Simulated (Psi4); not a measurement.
**TPSSh/def2-SVP (core potential) run of CH3ClFIn (SMILES [CH3][In]([F])[Cl])**

Aim: the energy change on altering one bond length of CH3ClFIn at TPSSh/def2-SVP (core potential), from 2 runs. 

Program for the calculation: Psi4 1.11.

6 further runs of the same task are left out: 5 that didn't finish, 1 set aside as unsound or not needed. Runs told in other sessions of the task aren't counted.

### Step 1. The system as given

The species is CH3ClFIn (7 atoms), meant as a singlet with charge 0. SMILES: `[CH3][In]([F])[Cl]`. Geometry: relaxed at PBE0-D4/def2-TZVP.

Bond lengths: C1–In2 2.122 Å, In2–F3 1.947 Å, In2–Cl4 2.316 Å, C1–H5 1.089 Å, C1–H6 1.090 Å, C1–H7 1.088 Å. Angles: C1–In2–F3 121.8°, C1–In2–Cl4 129.4°, F3–In2–Cl4 108.8°, In2–C1–H5 109.1°, In2–C1–H6 108.9°, In2–C1–H7 109.1°, H5–C1–H6 109.2°, H5–C1–H7 110.4°, H6–C1–H7 110.2°.

### Step 2. Energy and gradient at TPSSh/def2-SVP (core potential)

File job.inp:

```
memory 2200 mb

molecule molecule1 {
  0 1
  C
  In 1 2.121535
  F 2 1.947314 1 121.76454
  Cl 2 2.3155 3 108.8288 1 -179.96375
  H 1 1.089274 2 109.08969 3 125.2862
  H 1 1.089632 5 109.22358 2 -118.94781
  H 1 1.088322 5 110.36468 6 -121.24898
  symmetry c1
}

set reference rks
set puream true
set e_convergence 1e-09
set d_convergence 1e-08
set scf_type pk
set dft_radial_points 99
set dft_spherical_points 590

energy_value, wavefunction = gradient('tpssh/def2-SVP', return_wfn=True)
oeprop(wavefunction, 'MULLIKEN_CHARGES', 'QUADRUPOLE', 'MAYER_INDICES')
```

Launch:

```
$ psi4 job.inp job.out -n 1
```

job.out:

```text
[...]
  Running in c1 symmetry.
[...]
  Nuclear repulsion =  240.938707673130864
[...]
  Multiplicity = 1
[...]
  Nalpha       = 28
  Nbeta        = 28
[...]
    Number of basis functions: 87
[...]
   @RKS iter   1:  -789.48217054916381   -1.06017e+00   1.00754e-02 DIIS/ADIIS
[...]
   @RKS iter  12:  -789.85614154920199   -9.09495e-13   1.49673e-09 DIIS
[...]
  @RKS Final Energy:  -789.85614154920199
   => Energetics <=
    Nuclear Repulsion Energy =            240.9387076731308639
    One-Electron Energy =               -1643.5131192716025907
    Two-Electron Energy =                 668.7576852038714605
    DFT Exchange-Correlation Energy =     -56.0394151546017554
    Empirical Dispersion Energy =           0.0000000000000000
    VV10 Nonlocal Energy =                  0.0000000000000000
    Total Energy =                       -789.8561415492019933
[...]
  -Total Gradient:
     Atom            X                  Y                   Z
    ------   -----------------  -----------------  -----------------
       1       -0.000029826918    -0.000500134092     0.001073856358
       2        0.000004869266     0.001462572661     0.004770353007
       3       -0.000009723294     0.007741210865    -0.004736080025
       4       -0.000014119531    -0.008846827835    -0.006823943475
       5        0.005170738495    -0.003508252995     0.001956812389
       6       -0.005660342069    -0.002597117767     0.001837635194
       7        0.000538651319     0.006257047703     0.001911855608
[...]
 Multipole Moments:
 ------------------------------------------------------------------------------------
     Multipole            Electronic (a.u.)      Nuclear  (a.u.)        Total (a.u.)
 ------------------------------------------------------------------------------------
 L = 1.  Multiply by 2.5417464519 to convert [e a0] to [Debye]
 Dipole X            :         -0.0228007            0.0240003            0.0011996
 Dipole Y            :        -11.2446948           11.4341561            0.1894614
 Dipole Z            :         -6.2854024            4.7342190           -1.5511835
 Magnitude           :                                                    1.5627115
 L = 2.  Multiply by 1.3450342976 to convert [e a0^2] to [Debye ang]
 Quadrupole XX       :        -37.7032946            5.6336073          -32.0696872
 Quadrupole XY       :         -0.1299472            0.1270411           -0.0029060
[...]
  Mulliken Charges: (a.u.)
   Center  Symbol    Alpha    Beta     Spin     Total
       1     C     3.12959  3.12959  0.00000 -0.25919
       2    IN    10.13700 10.13700  0.00000  0.72600
       3     F     4.71357  4.71357  0.00000 -0.42713
       4    CL     8.64214  8.64214  0.00000 -0.28427
       5     H     0.45963  0.45963  0.00000  0.08073
       6     H     0.45966  0.45966  0.00000  0.08067
       7     H     0.45841  0.45841  0.00000  0.08318
   Total alpha = 28.00000, Total beta = 28.00000, Total charge = -0.00000
  Mayer Bond Indices:
[...]
```

It took 43 s on 1 thread of AMD EPYC 7R32 (Zen 2), shared host; peak memory 1.2 GiB.

### Step 3. The distorted shape, same level

File calc.py:

```python
import psi4

psi4.set_memory(2200000000)
psi4.set_num_threads(1)
psi4.core.set_output_file('psi4.out', False)

geom = psi4.geometry("""
C      0.504720     2.457480     1.028260
In     1.286520     0.659980     0.216660
F      3.201520     0.380580     0.000460
Cl    -0.728400    -2.728700    -1.135500
H     -0.217380     2.879080     0.330160
H      0.004220     2.231780     1.969460
H      1.321820     3.156480     1.196160
symmetry c1
no_reorient
no_com
""")

psi4.set_options({
    'basis': 'def2-SVP',
    'puream': True,
    'e_convergence': 1e-09,
    'd_convergence': 1e-08,
    'scf_type': 'pk',
    'dft_radial_points': 99,
    'dft_spherical_points': 590,
})

energy_value, wavefunction = psi4.gradient("tpssh", molecule=geom, return_wfn=True)
psi4.oeprop(wavefunction, "MAYER_INDICES", "QUADRUPOLE", "MULLIKEN_CHARGES")
print('gradient / Eh bohr^-1')
print(energy_value.np.round(6))
print(f'energy = {wavefunction.energy():.10f} Eh')
for k, v in sorted(psi4.core.scalar_variables().items()):
    print(f'{k:45s} {v:18.10f}')
```

Launch:

```
$ python calc.py
```

psi4.out, cut to the lines that bear on the results:

```text
[...]
  Running in c1 symmetry.
[...]
  Nuclear repulsion =  191.377696089421022
[...]
  Multiplicity = 1
[...]
  Nalpha       = 28
  Nbeta        = 28
[...]
    Number of basis functions: 87
[...]
   @RKS iter   1:  -789.28817667250428   -1.07168e+00   1.00990e-02 ADIIS/DIIS
[...]
   @RKS iter  17:  -789.72977524174735   -3.06954e-12   1.67623e-09 DIIS
[...]
  @RKS Final Energy:  -789.72977524174735
   => Energetics <=
    Nuclear Repulsion Energy =            191.3776960894210220
    One-Electron Energy =               -1544.1996268968066488
    Two-Electron Energy =                 619.0379306844059784
    DFT Exchange-Correlation Energy =     -55.9457751187677204
    Empirical Dispersion Energy =           0.0000000000000000
    VV10 Nonlocal Energy =                  0.0000000000000000
    Total Energy =                       -789.7297752417473475
[...]
  -Total Gradient:
     Atom            X                  Y                   Z
    ------   -----------------  -----------------  -----------------
       1        0.011946318202    -0.009919360975    -0.005005052772
       2        0.005053977743     0.024129784562     0.010090032155
       3       -0.004701688364     0.003343749676     0.001663787019
       4       -0.010153020773    -0.018237388140    -0.007312136873
       5        0.004095762470    -0.001069702425     0.005117821329
       6        0.002679140803     0.003395798648    -0.005190201606
       7       -0.008986898933    -0.001591949906     0.000658875913
[...]
 Multipole Moments:
 ------------------------------------------------------------------------------------
     Multipole            Electronic (a.u.)      Nuclear  (a.u.)        Total (a.u.)
 ------------------------------------------------------------------------------------
[...]
  Mulliken Charges: (a.u.)
   Center  Symbol    Alpha    Beta     Spin     Total
       1     C     3.11690  3.11690  0.00000 -0.23379
       2    IN    10.13686 10.13686  0.00000  0.72627
       3     F     4.69783  4.69783  0.00000 -0.39565
       4    CL     8.70093  8.70093  0.00000 -0.40186
       5     H     0.44885  0.44885  0.00000  0.10230
       6     H     0.44931  0.44931  0.00000  0.10139
       7     H     0.44933  0.44933  0.00000  0.10134
   Total alpha = 28.00000, Total beta = 28.00000, Total charge = -0.00000
  Mayer Bond Indices:
[...]
```

Standard output:

```text
gradient / Eh bohr^-1
[[ 0.011946 -0.009919 -0.005005]
 [ 0.005054  0.02413   0.01009 ]
 [-0.004702  0.003344  0.001664]
 [-0.010153 -0.018237 -0.007312]
 [ 0.004096 -0.00107   0.005118]
 [ 0.002679  0.003396 -0.00519 ]
 [-0.008987 -0.001592  0.000659]]
energy = -789.7297752417 Eh
CURRENT ENERGY                                   -789.7297752417
CURRENT REFERENCE ENERGY                         -789.7297752417
DD SOLVATION ENERGY                                 0.0000000000
DFT FUNCTIONAL TOTAL ENERGY                      -789.7297752417
DFT TOTAL ENERGY                                 -789.7297752417
DFT VV10 ENERGY                                     0.0000000000
DFT XC ENERGY                                     -55.9457751188
GRID ELECTRONS ALPHA                               27.9999996457
GRID ELECTRONS BETA                                27.9999996457
GRID ELECTRONS TOTAL                               55.9999992913
NUCLEAR REPULSION ENERGY                          191.3776960894
ONE-ELECTRON ENERGY                             -1544.1996268968
PCM POLARIZATION ENERGY                             0.0000000000
PE ENERGY                                           0.0000000000
SCF ITERATION ENERGY                             -789.7297752417
SCF ITERATIONS                                     17.0000000000
SCF TOTAL ENERGY                                 -789.7297752417
TWO-ELECTRON ENERGY                               619.0379306844
XC GRID RADIAL POINTS                              99.0000000000
XC GRID SPHERICAL POINTS                          590.0000000000
XC GRID TOTAL POINTS                           390284.0000000000
```

Run time: 51 s. Hardware: 1 thread of AMD EPYC 7R32 (Zen 2), shared host; peak memory 1.1 GiB.

### Step 4. Results

At TPSSh/def2-SVP (core potential):

| quantity | value |
| --- | --- |
| first shape: total energy | -789.85614 Eh |
| first shape: dipole moment | 3.97 D |
| first shape: HOMO energy | -7.84 eV |
| first shape: LUMO energy | -1.82 eV |
| first shape: HOMO–LUMO gap | 6.02 eV |
| first shape: largest force on an atom | 0.575 eV/Å |
| distorted shape: total energy | -789.72978 Eh |
| distorted shape: dipole moment | 8.96 D |
| distorted shape: HOMO energy | -5.72 eV |
| distorted shape: LUMO energy | -5.00 eV |
| distorted shape: HOMO–LUMO gap | 0.72 eV |
| distorted shape: largest force on an atom | 1.370 eV/Å |
| energy change with the In2–Cl4 bond stretched from 2.316 to 4.168 Å | 3.439 eV |

With the In2–Cl4 bond stretched from 2.316 to 4.168 Å the energy rises by 3.44 eV (332 kJ/mol). The first shape isn't relaxed at this level, so the change isn't measured from a minimum. A restricted reference can't describe the breaking bond well at this length. The largest force (first shape) is 0.57 eV/Å: the shape isn't a stationary point for this species at this level. Mulliken charges (first shape) run from -0.43 on F3 to +0.73 on In2.
